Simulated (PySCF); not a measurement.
# C6H12NO+: runs on many settings, part 3 of 3

PySCF 2.14.0. Atoms count from 0. Earlier steps stand in the parts before.

## (5) J couplings: PBE0/6-311G**

The job: settings as JSON, then the geometry in Å.

```
{"job": {"kind": "j", "xc": "PBE0", "basis": "6-311G**", "scf": {"damp": 0.2, "guess": "atom"}}, "charge": 1, "multiplicity": 1}
C      3.072410    -0.040159     1.961933
C      2.238989     0.472925     1.273732
C      1.215452     1.086044     0.449390
N      0.252107     0.064145    -0.044778
C      0.902094    -0.915629    -0.935157
C     -0.948697     0.689384    -0.742294
O     -1.867345    -0.262594    -1.068094
C     -2.850668    -0.567723    -0.083358
H      3.817359    -0.469847     2.566086
H      1.675738     1.579544    -0.411439
H      0.679195     1.836175     1.039046
H     -0.102543    -0.451924     0.769943
H      0.157149    -1.617019    -1.307810
H      1.350484    -0.397234    -1.780855
H      1.678521    -1.452947    -0.393876
H     -1.349894     1.469687    -0.079666
H     -0.575140     1.136443    -1.669949
H     -2.418282    -1.063259     0.790941
H     -3.381995     0.333829     0.229780
H     -3.550082    -1.245198    -0.566611
```

Level: PBE0/6-311G** indirect spin-spin coupling, non-relativistic, gas phase.

Standard output:

```text
damping 0.20 in the first 6 cycles
final grid: 153912 points
cycle   1  E = -364.9032355924  dE =  2.506e+00  |g| = 1.041e+00  |ddm| = 3.480e+00
cycle   2  E = -365.0663243652  dE = -1.631e-01  |g| = 6.458e-01  |ddm| = 1.385e+00
cycle   3  E = -365.1027411570  dE = -3.642e-02  |g| = 5.434e-01  |ddm| = 9.201e-01
cycle   4  E = -365.1041394607  dE = -1.398e-03  |g| = 5.426e-01  |ddm| = 8.115e-01
cycle   5  E = -365.0951103787  dE =  9.029e-03  |g| = 5.970e-01  |ddm| = 8.219e-01
cycle   6  E = -364.9457024772  dE =  1.494e-01  |g| = 1.045e+00  |ddm| = 1.235e+00
cycle   7  E = -364.5132407921  dE =  4.325e-01  |g| = 1.828e+00  |ddm| = 1.877e+00
cycle   8  E = -365.1465584157  dE = -6.333e-01  |g| = 2.341e-01  |ddm| = 1.074e+00
cycle   9  E = -365.1555534848  dE = -8.995e-03  |g| = 1.122e-01  |ddm| = 2.009e-01
cycle  10  E = -365.1585865289  dE = -3.033e-03  |g| = 1.371e-02  |ddm| = 6.683e-02
cycle  11  E = -365.1586243558  dE = -3.783e-05  |g| = 3.971e-03  |ddm| = 1.116e-02
cycle  12  E = -365.1586273783  dE = -3.022e-06  |g| = 1.049e-03  |ddm| = 2.999e-03
cycle  13  E = -365.1586275950  dE = -2.166e-07  |g| = 2.550e-04  |ddm| = 7.470e-04
cycle  14  E = -365.1586276087  dE = -1.374e-08  |g| = 4.978e-05  |ddm| = 2.207e-04
cycle  15  E = -365.1586276092  dE = -5.390e-10  |g| = 1.844e-05  |ddm| = 5.648e-05
converged SCF energy = -365.1586276092

Indirect spin-spin couplings (Hz)
  i      j    bonds     total        FC       PSO       DSO        SD
  0 C    1 C    1    205.670   197.596     7.962     0.111         -
  0 C    2 C    2     13.566    13.778    -0.081    -0.130         -
  0 C    3 N    3     -1.274    -1.321     0.054     0.018    -0.026
  0 C    5 C    4      0.661     0.606     0.114    -0.059         -
  0 C    8 H    1    250.032   251.168    -1.561     0.426         -
  0 C    9 H    3      3.257     2.959     0.720    -0.422         -
  0 C   10 H    3      3.199     2.909     0.708    -0.418         -
  1 C    2 C    1     80.334    81.634    -1.549     0.249         -
  1 C    3 N    2      1.809     1.687     0.082    -0.026     0.066
  1 C    4 C    3      0.773     0.776    -0.041     0.038         -
  1 C    5 C    3      4.791     4.815     0.018    -0.043         -
  1 C    8 H    2     49.855    45.431     5.609    -1.186         -
  1 C    9 H    2    -11.508   -11.414    -0.047    -0.047         -
  1 C   10 H    2    -11.669   -11.567    -0.056    -0.046         -
  1 C   11 H    3      2.690     2.569    -0.126     0.248         -
  1 C   15 H    4     -0.196    -0.196     0.134    -0.133         -
  1 C   16 H    4     -0.380    -0.374     0.193    -0.200         -
  2 C    3 N    1     -5.420    -4.312    -0.159    -0.117    -0.832
  2 C    4 C    2     -0.529    -0.341    -0.198     0.011         -
  2 C    5 C    2      2.437     2.519    -0.128     0.046         -
  2 C    6 O    3      0.676     0.484     0.155     0.037         -
  2 C    8 H    3      4.081     4.174     0.370    -0.463         -
  2 C    9 H    1    139.870   138.731     0.141     0.998         -
  2 C   10 H    1    135.845   134.664     0.204     0.977         -
  2 C   11 H    2     -3.765    -3.805     0.141    -0.101         -
  2 C   12 H    3      8.749     8.845     0.369    -0.464         -
  2 C   13 H    3      2.845     2.826    -0.070     0.089         -
  2 C   14 H    3      1.517     1.533    -0.044     0.028         -
  2 C   15 H    3      1.457     1.401    -0.139     0.195         -
  2 C   16 H    3      0.403     0.384    -0.064     0.083         -
  3 N    4 C    1     -5.880    -4.972    -0.017    -0.107    -0.784
  3 N    5 C    1     -0.909    -0.009     0.062    -0.127    -0.835
  3 N    6 O    2      1.194     1.020    -0.052     0.009     0.216
  3 N    7 C    3      0.212     0.226    -0.021     0.001     0.007
  3 N    8 H    4      1.544     1.508    -0.060     0.094     0.001
  3 N    9 H    2      0.489     0.576    -0.071    -0.017     0.001
  3 N   10 H    2      0.054     0.116    -0.069    -0.008     0.016
  3 N   11 H    1    -69.700   -67.995    -1.168    -0.519    -0.018
  3 N   12 H    2      0.274     0.362    -0.089    -0.003     0.005
  3 N   13 H    2      0.375     0.420    -0.039     0.000    -0.006
  3 N   14 H    2      0.402     0.459    -0.075     0.007     0.011
  3 N   15 H    2     -2.775    -2.809     0.039    -0.038     0.033
  3 N   16 H    2     -1.688    -1.717     0.047    -0.043     0.024
  3 N   18 H    4     -0.413    -0.420    -0.059     0.055     0.012
  3 N   19 H    4      0.159     0.136    -0.101     0.112     0.013
  4 C    5 C    2     -0.448    -0.335    -0.141     0.028         -
  4 C    6 O    3     -0.813    -0.867     0.070    -0.017         -
  4 C    9 H    3      2.670     2.651    -0.052     0.072         -
  4 C   10 H    3      5.556     5.679     0.377    -0.500         -
  4 C   11 H    2     -3.158    -3.180     0.177    -0.155         -
  4 C   12 H    1    134.677   133.575     0.278     0.824         -
  4 C   13 H    1    131.814   130.615     0.369     0.830         -
  4 C   14 H    1    134.593   133.474     0.313     0.806         -
  4 C   15 H    3      3.833     3.951     0.368    -0.486         -
  4 C   16 H    3      2.915     2.851    -0.048     0.111         -
  5 C    6 O    1     28.430    25.506     3.069    -0.145         -
  5 C    7 C    2     -2.946    -2.586    -0.318    -0.041         -
  5 C    9 H    3      1.023     0.982    -0.082     0.122         -
  5 C   10 H    3      2.526     2.453    -0.144     0.217         -
  5 C   11 H    2     -3.440    -3.431    -0.006    -0.003         -
  5 C   12 H    3      1.529     1.555    -0.143     0.117         -
  5 C   13 H    3      1.767     1.767    -0.089     0.088         -
  5 C   14 H    3      6.463     6.554     0.339    -0.430         -
  5 C   15 H    1    146.738   145.898    -0.341     1.181         -
  5 C   16 H    1    157.273   156.458    -0.350     1.165         -
  5 C   17 H    3      1.712     1.893    -0.098    -0.083         -
  5 C   18 H    3      2.302     2.403    -0.117     0.015         -
  5 C   19 H    3     12.974    13.128     0.438    -0.593         -
  6 O    7 C    1     22.606    24.252    -1.530    -0.117         -
  6 O    9 H    4      0.150     0.058    -0.044     0.136         -
  6 O   10 H    4      0.230     0.150    -0.043     0.123         -
  6 O   11 H    3     -0.646    -0.542    -0.046    -0.058         -
  6 O   12 H    4     -0.390    -0.365     0.238    -0.262         -
  6 O   14 H    4     -0.380    -0.406    -0.120     0.147         -
  6 O   15 H    2     -1.008    -1.012    -0.129     0.133         -
  6 O   16 H    2    -11.539   -11.457    -0.129     0.047         -
  6 O   17 H    2     -1.803    -1.331    -0.593     0.121         -
  6 O   18 H    2     -1.383    -0.919    -0.592     0.129         -
  6 O   19 H    2    -11.898   -11.176    -0.769     0.047         -
  7 C   15 H    3      5.566     5.549    -0.076     0.093         -
  7 C   16 H    3      7.528     7.695     0.414    -0.581         -
  7 C   17 H    1    126.333   125.251     0.288     0.794         -
  7 C   18 H    1    132.474   131.552     0.162     0.760         -
  7 C   19 H    1    141.331   140.552     0.070     0.710         -
  8 H    9 H    4     -3.715    -3.478     1.278    -1.516         -
  8 H   10 H    4     -3.790    -3.550     1.270    -1.509         -
  8 H   12 H    6     -0.166     0.004     0.707    -0.877         -
  8 H   13 H    6     -0.170     0.005     0.648    -0.823         -
  8 H   16 H    6     -0.193    -0.045     0.747    -0.895         -
  9 H   10 H    2    -15.898   -15.719     1.797    -1.977         -
  9 H   11 H    3     10.807    11.236     2.805    -3.234         -
  9 H   12 H    4     -0.455    -0.221     1.315    -1.549         -
  9 H   14 H    4     -0.280    -0.167     0.366    -0.479         -
 10 H   11 H    3      1.612     1.669     0.210    -0.267         -
 10 H   12 H    4      2.170     2.433     1.667    -1.929         -
 10 H   13 H    4     -0.359    -0.119     1.338    -1.578         -
 10 H   14 H    4     -0.600    -0.310     1.488    -1.777         -
 10 H   16 H    4     -0.210    -0.167     0.269    -0.312         -
 10 H   19 H    6     -0.153     0.005     0.776    -0.934         -
 11 H   12 H    3      2.167     2.230     0.091    -0.154         -
 11 H   13 H    3     10.804    11.251     2.839    -3.285         -
 11 H   14 H    3      2.969     2.980    -0.114     0.103         -
 11 H   15 H    3      1.452     1.499     0.089    -0.136         -
 11 H   16 H    3      8.487     8.961     2.692    -3.166         -
 11 H   17 H    5      0.190    -0.318    -2.663     3.171         -
 12 H   13 H    2    -13.924   -13.704     1.937    -2.157         -
 12 H   14 H    2    -13.528   -13.278     2.061    -2.311         -
 12 H   15 H    4     -0.483    -0.149     1.514    -1.848         -
 12 H   16 H    4     -0.192    -0.127     0.031    -0.097         -
 12 H   18 H    6     -0.229    -0.033     0.925    -1.121         -
 13 H   14 H    2    -13.520   -13.281     2.000    -2.239         -
 13 H   15 H    4     -0.405    -0.154     1.275    -1.526         -
 13 H   18 H    6     -0.218    -0.016     1.014    -1.216         -
 14 H   15 H    4      2.030     2.296     1.635    -1.901         -
 14 H   16 H    4     -0.502    -0.271     1.388    -1.618         -
 14 H   18 H    6     -0.184     0.007     0.974    -1.165         -
 15 H   16 H    2    -10.255   -10.086     1.617    -1.787         -
 15 H   18 H    4      0.157    -0.118    -1.575     1.850         -
 15 H   19 H    4     -0.632    -0.283     1.464    -1.813         -
 16 H   17 H    4     -0.905    -0.502     1.713    -2.116         -
 16 H   18 H    4     -0.579    -0.294     1.082    -1.367         -
 16 H   19 H    4     -0.286     0.046     1.574    -1.905         -
 17 H   18 H    2     -7.926    -7.643     2.170    -2.453         -
 17 H   19 H    2    -12.670   -12.356     2.204    -2.517         -
 18 H   19 H    2    -13.517   -13.174     2.255    -2.599         -
```

Wall time 54 s (1 thread of Arm Neoverse V2, shared host); peak memory 0.96 GiB.

This basis has no tight s functions, so the Fermi-contact terms are rough.

Key values: J(C0,H8) 250.0 Hz, J(C0,C1) 205.7 Hz, J(C5,H16) 157.3 Hz (means over like pairs).

## (6) Nuclear shieldings: KT2/pcSseg-1

Same as in step 5 but for these lines:

```diff
@@ -1,2 +1,2 @@
-{"job": {"kind": "j", "xc": "PBE0", "basis": "6-311G**", "scf": {"damp": 0.2, "guess": "atom"}}, "charge": 1, "multiplicity": 1}
+{"job": {"kind": "nmr", "xc": "KT2", "basis": "pcSseg-1", "pop": false, "scf": {"guess": "atom"}}, "charge": 1, "multiplicity": 1}
 C      3.072410    -0.040159     1.961933
```

Method: GIAO KT2/pcSseg-1 NMR shielding, non-relativistic, gas phase.

Standard output:

```text
final grid: 153912 points
cycle   1  E = -371.0705463332  dE =  2.278e+00  |g| = 1.380e+00  |ddm| = 4.560e+00
cycle   2  E = -370.7017024057  dE =  3.688e-01  |g| = 1.837e+00  |ddm| = 3.270e+00
cycle   3  E = -371.5201658150  dE = -8.185e-01  |g| = 3.997e-01  |ddm| = 2.458e+00
cycle   4  E = -371.5482117200  dE = -2.805e-02  |g| = 1.150e-01  |ddm| = 4.045e-01
cycle   5  E = -371.5502647945  dE = -2.053e-03  |g| = 5.756e-02  |ddm| = 1.362e-01
cycle   6  E = -371.5508358844  dE = -5.711e-04  |g| = 3.248e-02  |ddm| = 5.841e-02
cycle   7  E = -371.5510953534  dE = -2.595e-04  |g| = 8.449e-03  |ddm| = 2.764e-02
cycle   8  E = -371.5511107179  dE = -1.536e-05  |g| = 1.715e-03  |ddm| = 6.783e-03
cycle   9  E = -371.5511112435  dE = -5.256e-07  |g| = 6.440e-04  |ddm| = 1.649e-03
cycle  10  E = -371.5511113402  dE = -9.678e-08  |g| = 1.117e-04  |ddm| = 6.172e-04
cycle  11  E = -371.5511113428  dE = -2.516e-09  |g| = 4.757e-05  |ddm| = 1.363e-04
cycle  12  E = -371.5511113433  dE = -5.314e-10  |g| = 1.233e-05  |ddm| = 4.933e-05
converged SCF energy = -371.5511113433

GIAO shielding tensors (ppm)
atom      isotropic    diamagn.    paramagn.     s11        s22        s33       span
  0 C       97.020     256.840    -159.820     22.298     34.356    234.405    212.107
  1 C      120.840     256.370    -135.530     34.004     38.272    290.243    256.239
  2 C      139.190     253.896    -114.705    116.970    125.887    174.714     57.745
  3 N      172.801     330.297    -157.496    142.912    175.202    200.290     57.378
  4 C      146.204     251.119    -104.915    117.963    135.385    185.264     67.301
  5 C       90.310     248.849    -158.539     58.106     90.516    122.308     64.202
  6 O      273.944     394.645    -120.701    218.179    295.665    307.989     89.810
  7 C      122.469     247.640    -125.171     80.959    101.718    184.729    103.770
  8 H       28.555      34.130      -5.575     23.639     23.781     38.244     14.605
  9 H       27.779      27.389       0.390     23.035     27.717     32.585      9.550
 10 H       27.398      28.166      -0.768     21.564     27.737     32.892     11.328
 11 H       27.427      37.416      -9.989     22.237     25.785     34.258     12.022
 12 H       27.759      30.973      -3.215     22.515     27.462     33.300     10.785
 13 H       29.387      30.418      -1.031     25.818     26.358     35.985     10.167
 14 H       27.618      30.320      -2.702     22.603     27.465     32.786     10.183
 15 H       26.883      31.682      -4.800     22.500     28.012     30.136      7.636
 16 H       26.657      30.295      -3.638     21.958     27.762     30.250      8.292
 17 H       27.918      31.770      -3.853     23.577     26.100     34.076     10.499
 18 H       27.831      27.852      -0.021     24.556     25.094     33.843      9.287
 19 H       26.961      26.895       0.065     23.288     24.365     33.228      9.940
```

Wall time 33 s (1 thread of Arm Neoverse V2, shared host); peak memory 0.74 GiB.

Key values: δ C5 95.3, C0 88.6, C1 64.8, C7 63.1, H16 4.97, H15 4.74 ppm.

## (7) Run by run: NMR shifts

Shifts (ppm) of some atoms, chosen among heavy atoms and hydrogens apart, with basis size and wall time:

| run | C0 | C1 | C2 | H15 | H10 | N3 | O6 | functions | time |
| --- | --- | --- | --- | --- | --- | --- | --- | --- | --- |
| PBE0/pcSseg-1 | 96.9 | 71.3 | 45.4 | 4.61 | 4.04 | 87.8 | 43.6 | 196 | 25 s |
| KT2/pcSseg-1 | 88.6 | 64.8 | 46.4 | 4.74 | 4.23 | 93.7 | 58.4 | 196 | 33 s |

## (8) Comparing the runs: spin-spin couplings

Couplings (Hz), each a mean over the pairs like the one named, with basis size and wall time:

| run | C0–H8 | C5–H16 | C0–C1 | C2–H9 | C5–H15 | C2–H10 | C4–H12 | functions | time |
| --- | --- | --- | --- | --- | --- | --- | --- | --- | --- |
| BLYP/6-31G | 242.6 | 192.2 | 185.3 | 182.1 | 177.7 | 177.4 | 162.4 | 96 | 19 s |
| PBE0/6-311G** | 250.0 | 157.3 | 205.7 | 139.9 | 146.7 | 135.8 | 133.7 | 216 | 54 s |

## (9) What came out

This closing draws on all 3 parts.

| quantity | value |
| --- | --- |
| 13C shifts against TMS (PBE0/pcSseg-1) | 96.9, 94.3, 71.3, 62.3, 45.4, 39.3 ppm |
| 1H shifts against TMS (PBE0/pcSseg-1, means over atoms taken as alike) | 4.88, 4.61, 4.25, 4.04, 3.98, 3.71, 3.40, 2.94 ppm |
| 15N shifts against NH3 (PBE0/pcSseg-1) | 87.8 ppm |
| 17O shifts against H2O (PBE0/pcSseg-1) | 43.6 ppm |
| lowest singlet (PBE0/def2-SVPD) | 6.31 eV (196 nm), f = 0.000 |
| brightest single state of those computed | state 4, 7.44 eV, f = 0.025 |
| lowest triplet | 5.31 eV |
| largest coupling of the table (BLYP/6-31G) | 1J(C,H) C0–H8, 242.6 Hz |
| range of the shift of O6 | 43.6 to 58.4 ppm |
| range of J(C0,H8), mean over like pairs | 242.6 to 250.0 Hz |

Single values in the summary come from the first run of each kind that ended normally (PBE0/pcSseg-1; PBE0/def2-SVPD; BLYP/6-31G), which need not be the best level. At PBE0/pcSseg-1: The widest tensor belongs to C1: span 271 ppm, with a paramagnetic part of -145 ppm. The first singlet state (HOMO→LUMO 0.68, HOMO→LUMO+1 0.25) lies at 6.31 eV and is dark; of the 6 states computed, the strongest absorption comes from state 4 at 7.44 eV. The lowest triplet lies 1.00 eV below the lowest singlet (triplets in Tamm-Dancoff, singlets in full TDDFT). Of the pairs tabulated at BLYP/6-31G, C0–H8 couples most strongly (242.6 Hz; Fermi contact 242.9 Hz). Couplings across rotatable bonds belong to this one conformer; where others are populated, the observed values are averages. Across the 2 runs the shift of O6 moves most, between 43.6 (PBE0/pcSseg-1) and 58.4 ppm (KT2/pcSseg-1). The coupling C0–H8, as a mean over pairs of its kind, runs from 242.6 Hz (BLYP/6-31G) to 250.0 Hz (PBE0/6-311G**). Couplings from bases without tight functions are rough.
